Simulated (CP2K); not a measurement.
**CH4Te (SMILES C[TeH]): PM3**

Aim: the vertical electron affinity of CH4Te at PM3, from 2 runs. 

The calculation is run with CP2K 2026.2.

2 further runs of the same task are left out: 2 set aside as unsound or not needed.

### 1 Starting point

CH4Te: 6 atoms, total charge 0, spin state singlet. SMILES: `C[TeH]`. Geometry: a GFN2-xTB relaxation, a rough one for these elements and not checked as a minimum.

Bond lengths: C1–Te2 2.159 Å, C1–H3 1.081 Å, C1–H4 1.081 Å, C1–H5 1.081 Å, Te2–H6 1.643 Å. Angles: C1–Te2–H6 91.9°, Te2–C1–H3 110.5°, Te2–C1–H4 107.3°, Te2–C1–H5 110.8°, H3–C1–H4 109.2°, H3–C1–H5 109.8°, H4–C1–H5 109.2°.

### 2 Energy and gradient at PM3

molecule.inp

```
&GLOBAL
 PROJECT molecule
 RUN_TYPE ENERGY_FORCE
 PRINT_LEVEL MEDIUM
&END GLOBAL
&FORCE_EVAL
 METHOD QUICKSTEP
 &DFT
  # Quickstep
  &QS
   METHOD PM3
   EPS_DEFAULT 1.0E-10
   &SE
    &COULOMB
     CUTOFF [angstrom] 50
     RC_RANGE [angstrom] 0
    &END COULOMB
    &EXCHANGE
     CUTOFF [angstrom] 50
     RC_RANGE [angstrom] 0
    &END EXCHANGE
   &END SE
  &END QS
  &POISSON
   PERIODIC NONE
   POISSON_SOLVER ANALYTIC
  &END POISSON
  &SCF
   SCF_GUESS ATOMIC
   EPS_SCF 1.0E-06
   MAX_SCF 100
   ADDED_MOS 8
   &DIAGONALIZATION
    ALGORITHM STANDARD
   &END DIAGONALIZATION
   &MIXING
    METHOD DIRECT_P_MIXING
    ALPHA 0.4
   &END MIXING
  &END SCF
  &PRINT
   &MOMENTS
    PERIODIC F
    REFERENCE COM
    MAX_MOMENT 1
   &END MOMENTS
   &MO ON
    ENERGIES T
    OCCUPATION_NUMBERS T
    NDIGITS 6
    &EACH
     QS_SCF 0
    &END EACH
    ADD_LAST NUMERIC
   &END MO
   &HIRSHFELD OFF
   &END HIRSHFELD
  &END PRINT
 &END DFT
 &SUBSYS
  # vacuum box
  &CELL
   ABC 9.9 10.7 10.7
   PERIODIC NONE
  &END CELL
  &COORD
   C     -0.229200    -0.293950    -0.481650
   Te     0.321810    -0.104690     1.596900
   H     -0.967690     0.449470    -0.746090
   H     -0.652780    -1.279730    -0.613740
   H      0.637900    -0.190490    -1.118910
   H      0.889960     1.419400     1.363480
  &END COORD
  &TOPOLOGY
   &CENTER_COORDINATES
   &END CENTER_COORDINATES
  &END TOPOLOGY
 &END SUBSYS
 &PRINT
  &FORCES ON
  &END FORCES
 &END PRINT
&END FORCE_EVAL
```

Launch:

```sh
$ OMP_NUM_THREADS=1 cp2k.psmp molecule.inp > molecule.out
```

What it wrote, cut to the lines that bear on the results:

```text
CP2K| version string:                                       CP2K version 2026.2
[...]
 GLOBAL| Method name                                                        CP2K
[...]
 GLOBAL| Run type                                                   ENERGY_FORCE
[...]
 *** WARNING in qs_environment.F:2210 :: More added MOs requested than     ***
 *** available. The full set of unoccupied MOs will be used. Use           ***
 *** 'ADDED_MOS -1' to always use all available MOs and to get rid of this ***
[...]
                             - Atoms:                                          6
[...]
                             - Spherical basis functions:                     12
[...]
 Number of electrons:                                                         14
[...]
     1 P_Mix/Diag. 0.40E+00    0.0     0.88978086       -10.2204968273 -1.02E+01
[...]
    15 DIIS/Diag.  0.22E-06    0.0     0.00000037       -12.8368818018 -7.16E-12
  *** SCF run converged in    15 steps ***
  Core-core repulsion energy [eV]:                            443.99435257393077
  Core Hamiltonian energy [eV]:                              -529.70389322067081
  Two-electron integral energy [eV]:                         -527.19955516632399
  Electronic energy [eV]:                                    -793.30367080383280
  Total energy [eV]:                                         -349.30931822990198
  Atomic reference energy [eV]:                               350.10382294440041
  Heat of formation [kcal/mol]:                                18.32171542298622
[...]
 SE_DIPOLE| Moment [Debye]          0.11696165       0.34854386      -0.11332598
 SE_DIPOLE| Derivative [a.u.]       0.00000000       0.00000000       0.00000000
 ENERGY| Total FORCE_EVAL ( QS ) energy [hartree]            -12.836881801796004
 FORCES| Atomic forces [hartree/bohr]
 FORCES|   Atom     x               y               z               |f|
 FORCES|      1 -1.78521884E-03 -5.85886714E-04 -7.07166265E-03   7.31701320E-03
 FORCES|      2 -3.16408251E-04 -8.05369949E-03  1.25658717E-02   1.49286075E-02
 FORCES|      3 -3.04383269E-03  3.30848517E-03 -2.19874470E-03   5.00454491E-03
 FORCES|      4 -2.30415395E-03 -5.61827379E-03 -3.58092505E-04   6.08295620E-03
 FORCES|      5  3.19727375E-03  7.44654430E-04 -3.36528417E-03   4.70129846E-03
 FORCES|      6  4.25233998E-03  1.02047204E-02  4.27912292E-04   1.10635357E-02
 FORCES| Sum     8.32667268E-17  1.14491749E-16 -5.55111512E-17
 FORCES| Total atomic force                                       1.52063133E-16
[...]
```

Wall time 0.4 s (1 thread of Arm Neoverse N1, shared host); peak memory 0.14 GiB.

### 3 The doublet anion

calc.inp

```
&GLOBAL
  PROJECT_NAME calc
  RUN_TYPE ENERGY_FORCE
  PRINT_LEVEL MEDIUM
&END GLOBAL

&FORCE_EVAL
  METHOD QS
  &DFT
    CHARGE -1
    MULTIPLICITY 2
    UNRESTRICTED_KOHN_SHAM T
    # Quickstep
    &QS
      METHOD PM3
      EPS_DEFAULT 1.0E-10
      &SE
        &COULOMB
          CUTOFF [angstrom] 50
          RC_RANGE [angstrom] 0
        &END COULOMB
        &EXCHANGE
          CUTOFF [angstrom] 50
          RC_RANGE [angstrom] 0
        &END EXCHANGE
      &END SE
    &END QS
    &POISSON
      PERIODIC NONE
      POISSON_SOLVER ANALYTIC
    &END POISSON
    &SCF
      SCF_GUESS ATOMIC
      EPS_SCF 1.0E-06
      MAX_SCF 100
      &DIAGONALIZATION
        ALGORITHM STANDARD
      &END DIAGONALIZATION
      &MIXING
        METHOD DIRECT_P_MIXING
        ALPHA 0.4
      &END MIXING
    &END SCF
    &PRINT
      &MOMENTS
        PERIODIC F
        REFERENCE COM
        MAX_MOMENT 1
      &END MOMENTS
      &MO ON
        ENERGIES T
        OCCUPATION_NUMBERS T
        NDIGITS 6
        &EACH
          QS_SCF 0
        &END EACH
        ADD_LAST NUMERIC
      &END MO
      &HIRSHFELD OFF
      &END HIRSHFELD
    &END PRINT
  &END DFT
  # atoms, cell and kinds
  &SUBSYS
    &CELL
      ABC 9.9 10.7 10.7
      PERIODIC NONE
    &END CELL
    &COORD
      C     -0.229200    -0.293950    -0.481650
      Te     0.321810    -0.104690     1.596900
      H     -0.967690     0.449470    -0.746090
      H     -0.652780    -1.279730    -0.613740
      H      0.637900    -0.190490    -1.118910
      H      0.889960     1.419400     1.363480
    &END COORD
    &TOPOLOGY
      &CENTER_COORDINATES
      &END CENTER_COORDINATES
    &END TOPOLOGY
  &END SUBSYS
  # extra output
  &PRINT
    &FORCES ON
    &END FORCES
  &END PRINT
&END FORCE_EVAL
```

Launch:

```sh
$ OMP_NUM_THREADS=1 cp2k.psmp -i calc.inp -o calc.out
```

What it wrote, cut to the lines that bear on the results:

```text
CP2K| version string:                                       CP2K version 2026.2
[...]
 GLOBAL| Method name                                                        CP2K
[...]
 GLOBAL| Run type                                                   ENERGY_FORCE
[...]
                             - Atoms:                                          6
[...]
                             - Spherical basis functions:                     12
[...]
 Number of electrons:                                                          8
[...]
     1 P_Mix/Diag. 0.40E+00    0.0     0.43622244       -10.3807109255 -1.04E+01
[...]
    40 DIIS/Diag.  0.23E-06    0.0     0.00000060       -12.8824789027  2.23E-12
  *** SCF run converged in    40 steps ***
  Core-core repulsion energy [eV]:                            443.99435257393077
  Core Hamiltonian energy [eV]:                              -559.49833005425091
  Two-electron integral energy [eV]:                         -470.09220192852388
  Electronic energy [eV]:                                    -794.54443101851280
  Total energy [eV]:                                         -350.55007844458203
  Atomic reference energy [eV]:                               350.10382294440041
  Heat of formation [kcal/mol]:                               -10.29089712253235
[...]
 SE_DIPOLE| Moment [Debye]          0.23314808       1.75671577      -2.13013674
 SE_DIPOLE| Derivative [a.u.]       0.00000000       0.00000000       0.00000000
 ENERGY| Total FORCE_EVAL ( QS ) energy [hartree]            -12.882478902672947
 FORCES| Atomic forces [hartree/bohr]
 FORCES|   Atom     x               y               z               |f|
 FORCES|      1 -4.84182008E-03 -1.12011846E-02 -1.70986032E-03   1.23220688E-02
 FORCES|      2 -3.33356922E-03 -1.13195452E-02  5.23755754E-03   1.29103368E-02
 FORCES|      3 -2.06047727E-03  3.03166551E-03 -2.17355130E-03   4.26155929E-03
 FORCES|      4 -3.37042359E-03 -4.92230566E-03 -6.17969385E-03   8.58938090E-03
 FORCES|      5  2.38702359E-03  1.18994060E-03 -2.90303995E-03   3.94226854E-03
 FORCES|      6  1.12192666E-02  2.32214293E-02  7.72858787E-03   2.69228117E-02
 FORCES| Sum    -1.94289029E-16  6.24500451E-17  2.08166817E-16
 FORCES| Total atomic force                                       2.91516138E-16
[...]
```

It took 0.46 s on 1 thread of Arm Neoverse N1, shared host; peak memory 0.14 GiB.

### 4 Results

Level: PM3.

| quantity | value |
| --- | --- |
| singlet CH4Te: total energy | -12.83688 Eh |
| singlet CH4Te: dipole moment | 0.38 D |
| singlet CH4Te: HOMO energy | -8.69 eV |
| singlet CH4Te: LUMO energy | -0.92 eV |
| singlet CH4Te: HOMO–LUMO gap | 7.77 eV |
| singlet CH4Te: heat of formation at this unrelaxed shape | 18.3 kcal/mol |
| singlet CH4Te: largest force on an atom | 0.768 eV/Å |
| doublet anion: total energy | -12.88248 Eh |
| doublet anion: HOMO energy (highest over α and β) | -1.49 eV |
| doublet anion: heat of formation at this unrelaxed shape | -10.3 kcal/mol |
| doublet anion: largest force on an atom | 1.384 eV/Å |
| vertical electron affinity (to the doublet anion) | 1.241 eV |

**Reading.** At fixed nuclei the extra electron is bound by 1.24 eV (120 kJ/mol). The largest force (singlet CH4Te) is 0.77 eV/Å: the shape isn't a stationary point for this species at this level. A minimal valence basis can't be trusted even for the sign of an electron affinity.
